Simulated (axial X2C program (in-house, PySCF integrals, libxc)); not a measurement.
**AgH⁺: EOM-IP-CCSD levels**

Wanted for AgH⁺: EOM-IP-CCSD levels, at the two-component level.

Method: two-component X2C with atomic mean-field terms, Ag dyall-cv3z, H dyall-v3z; program: an in-house X2C program for linear molecules on PySCF integrals.

All values are calculated.

## (1) Input

task.json reads:

```json
{
 "zs": [
  47,
  1
 ],
 "q": 1,
 "bas": [
  "dyall-cv3z",
  "dyall-v3z"
 ],
 "r0": 1.6,
 "eom": "ip",
 "rq": 0,
 "thr": -2.0,
 "nmax": 95,
 "grid": [
  1,
  0.96,
  1.045,
  0.92,
  1.09,
  1.15
 ]
}
```

Keys: zs atomic numbers; q charge; bas basis sets; r0 starting distance in Å; eom kind of EOM run; thr threshold in hartree for freezing inner shells (an s shell follows its p shell); nmax most natural virtual spinors; grid distances as factors.

The run is started by

```
$ python soeom.py task.json out
```

Nuclei are Gaussian, cores are contracted, and the Gaunt term is on.

## (2) EOM-IP-CCSD at 1.625 Å

Reference: the closed shell AgH; 12 electrons correlated, 94 virtual spinors; roots sought by Ω: 1/2: 4, 3/2: 3, 5/2: 1.

Output:

```text
two-component X2C + atomic mean field  HF
basis functions 167  fitting functions 754  grid points 5069
iter        total energy     max residual
   1      -5310.713008727     2.52e+00
   2      -5311.206922918     2.42e-02
   3      -5311.208860030     1.95e-02
   4      -5311.210206570     2.32e-03
   5      -5311.210336822     1.54e-03
   6      -5311.210370582     4.56e-04
   7      -5311.210375555     1.11e-04
   8      -5311.210376070     4.11e-05
   9      -5311.210376100     1.17e-05
  10      -5311.210376104     4.01e-06
  11      -5311.210376104     1.18e-06
converged
one-electron -7354.70415963  Coulomb 2179.43680111  exact exchange -148.42189436  xc functional 0.00000000  nuclear repulsion 15.30543318  atomic mean-field constant -2.82655641
correlated 12  virtual 210  natural virtual 94  E(MP2) -0.446842758  MP2 remainder -0.017425216
iter   CCSD correlation   residual
   1     -0.391282419   1.29e-01
   2     -0.401322887   4.87e-02
   3     -0.403382823   2.33e-02
   4     -0.403310131   9.20e-03
   5     -0.403465238   3.53e-03
   6     -0.403476061   1.08e-03
   7     -0.403472811   3.95e-04
   8     -0.403478370   1.24e-04
   9     -0.403475567   4.29e-05
  10     -0.403476251   1.24e-05
  11     -0.403476055   4.67e-06
  12     -0.403476071   1.98e-06
(T) -0.017200208  T1 0.0362  D1 0.0862  max T2 0.080
EOM-IP-CCSD roots
2*Omega      energy/Eh   energy/eV  one-particle weight
    1       0.33843361      9.2092      0.946
    1       0.48925570     13.3133      0.933
    1       0.51633272     14.0501      0.889
    1       0.67557038     18.3832      0.063
    3       0.47975192     13.0547      0.940
    3       0.49811271     13.5543      0.939
    3       0.75993582     20.6789      0.000
    5       0.47722121     12.9859      0.940
```

T1 in the output is the amplitude norm over the root of the electron number; divide by √2 for the Lee–Taylor value.

| Ω | vertical IE (eV) | above lowest (cm⁻¹) | spinor | weight |
| --- | --- | --- | --- | --- |
| 1/2 | 9.209 | 0 | 47% H sσ, 33% Ag sσ, 11% Ag dσ | 0.95 |
| 5/2 | 12.986 | 30460 | 100% Ag dδ | 0.94 |
| 3/2 | 13.055 | 31020 | 73% Ag dπ, 26% Ag dδ | 0.94 |
| 1/2 | 13.313 | 33100 | 87% Ag dπ, 10% Ag dσ | 0.93 |
| 3/2 | 13.554 | 35050 | 74% Ag dδ, 26% Ag dπ | 0.94 |
| 1/2 | 14.050 | 39040 | 76% Ag dσ, 13% Ag dπ, 10% H sσ | 0.89 |

Wall time 6.5 s (1 thread of Arm Neoverse V1, shared host); peak memory 0.74 GiB.

## (3) EOM-IP-CCSD at 1.560 Å

| Ω | vertical IE (eV) | above lowest (cm⁻¹) | spinor | weight |
| --- | --- | --- | --- | --- |
| 1/2 | 9.239 | 0 | 45% H sσ, 34% Ag sσ, 13% Ag dσ | 0.95 |
| 5/2 | 13.010 | 30420 | 100% Ag dδ | 0.94 |
| 3/2 | 13.109 | 31220 | 69% Ag dπ, 29% Ag dδ | 0.94 |
| 1/2 | 13.401 | 33570 | 91% Ag dπ | 0.94 |
| 3/2 | 13.591 | 35100 | 71% Ag dδ, 29% Ag dπ | 0.94 |
| 1/2 | 14.283 | 40680 | 77% Ag dσ, 12% H sσ, 8% Ag dπ | 0.88 |

It took 7 s on 1 thread of Arm Neoverse V1, shared host; peak memory 0.75 GiB.

## (4) EOM-IP-CCSD at 1.698 Å

| Ω | vertical IE (eV) | above lowest (cm⁻¹) | spinor | weight |
| --- | --- | --- | --- | --- |
| 1/2 | 9.157 | 0 | 49% H sσ, 32% Ag sσ, 10% Ag dσ | 0.94 |
| 5/2 | 12.976 | 30800 | 100% Ag dδ | 0.94 |
| 3/2 | 13.016 | 31130 | 76% Ag dπ, 23% Ag dδ | 0.94 |
| 1/2 | 13.234 | 32890 | 80% Ag dπ, 16% Ag dσ | 0.93 |
| 3/2 | 13.535 | 35310 | 77% Ag dδ, 23% Ag dπ | 0.94 |
| 1/2 | 13.857 | 37910 | 71% Ag dσ, 20% Ag dπ, 7% H sσ | 0.90 |

Run time: 6.9 s. Hardware: 1 thread of Arm Neoverse V1, shared host; peak memory 0.77 GiB.

## (5) EOM-IP-CCSD at 1.495 Å

| Ω | vertical IE (eV) | above lowest (cm⁻¹) | spinor | weight |
| --- | --- | --- | --- | --- |
| 1/2 | 9.254 | 0 | 43% H sσ, 35% Ag sσ, 14% Ag dσ | 0.95 |
| 5/2 | 13.052 | 30640 | 100% Ag dδ | 0.94 |
| 3/2 | 13.186 | 31720 | 64% Ag dπ, 34% Ag dδ | 0.94 |
| 1/2 | 13.510 | 34330 | 93% Ag dπ | 0.94 |
| 3/2 | 13.649 | 35450 | 66% Ag dδ, 33% Ag dπ | 0.94 |
| 1/2 | 14.578 | 42950 | 78% Ag dσ, 14% H sσ | 0.87 |

It took 7.1 s on 1 thread of Arm Neoverse V1, shared host; peak memory 0.77 GiB.

## (6) EOM-IP-CCSD at 1.771 Å

| Ω | vertical IE (eV) | above lowest (cm⁻¹) | spinor | weight |
| --- | --- | --- | --- | --- |
| 1/2 | 9.085 | 0 | 51% H sσ, 31% Ag sσ, 9% Ag pσ | 0.93 |
| 5/2 | 12.981 | 31420 | 100% Ag dδ | 0.94 |
| 3/2 | 12.998 | 31560 | 78% Ag dπ, 21% Ag dδ | 0.94 |
| 1/2 | 13.172 | 32960 | 72% Ag dπ, 25% Ag dσ | 0.92 |
| 3/2 | 13.533 | 35880 | 79% Ag dδ, 21% Ag dπ | 0.94 |
| 1/2 | 13.727 | 37440 | 64% Ag dσ, 30% Ag dπ | 0.90 |

Wall time 6.8 s (1 thread of Arm Neoverse V1, shared host); peak memory 0.77 GiB.

## (7) EOM-IP-CCSD at 1.869 Å

| Ω | vertical IE (eV) | above lowest (cm⁻¹) | spinor | weight |
| --- | --- | --- | --- | --- |
| 1/2 | 8.965 | 0 | 54% H sσ, 30% Ag sσ, 9% Ag pσ | 0.93 |
| 3/2 | 13.001 | 32550 | 80% Ag dπ, 20% Ag dδ | 0.93 |
| 5/2 | 13.007 | 32600 | 100% Ag dδ | 0.93 |
| 1/2 | 13.113 | 33460 | 60% Ag dπ, 37% Ag dσ | 0.92 |
| 3/2 | 13.553 | 37000 | 80% Ag dδ, 19% Ag dπ | 0.93 |
| 1/2 | 13.634 | 37650 | 54% Ag dσ, 42% Ag dπ | 0.91 |

Run time: 6.8 s. Hardware: 1 thread of Arm Neoverse V1, shared host; peak memory 0.77 GiB.

## (8) Curves of the states

Energies in eV from the lowest point of the lowest state; states are followed by energy order within each Ω.

| R (Å) | (1)Ω=1/2 | (1)Ω=5/2 | (1)Ω=3/2 | (2)Ω=1/2 | (2)Ω=3/2 | (3)Ω=1/2 |
| --- | --- | --- | --- | --- | --- | --- |
| 1.495 | 0.2051 | 4.0038 | 4.1379 | 4.4619 | 4.6009 | 5.5300 |
| 1.560 | 0.0971 | 3.8682 | 3.9673 | 4.2590 | 4.4486 | 5.1410 |
| 1.625 | 0.0364 | 3.8130 | 3.8819 | 4.1405 | 4.3815 | 4.8773 |
| 1.698 | 0.0056 | 3.8248 | 3.8652 | 4.0832 | 4.3838 | 4.7057 |
| 1.771 | 0.0000 | 3.8959 | 3.9130 | 4.0865 | 4.4480 | 4.6418 |
| 1.869 | 0.0149 | 4.0569 | 4.0503 | 4.1629 | 4.6028 | 4.6833 |

## (9) What came out

| quantity | value |
| --- | --- |
| lowest root at 1.625 Å | Ω = 1/2, 9.209 eV |
| next root | Ω = 5/2, about 30460 cm⁻¹ higher |
| T1 of the reference | 0.026 |

What this shows: The first ionisation of AgH costs 9.21 eV and empties a spinor of 47% H sσ, 33% Ag sσ, 11% Ag dσ. Errors of 0.1 to 0.3 eV are usual at this size, and roots led by higher excitations are left out, so the list is incomplete, and low states of that kind can be missing. 
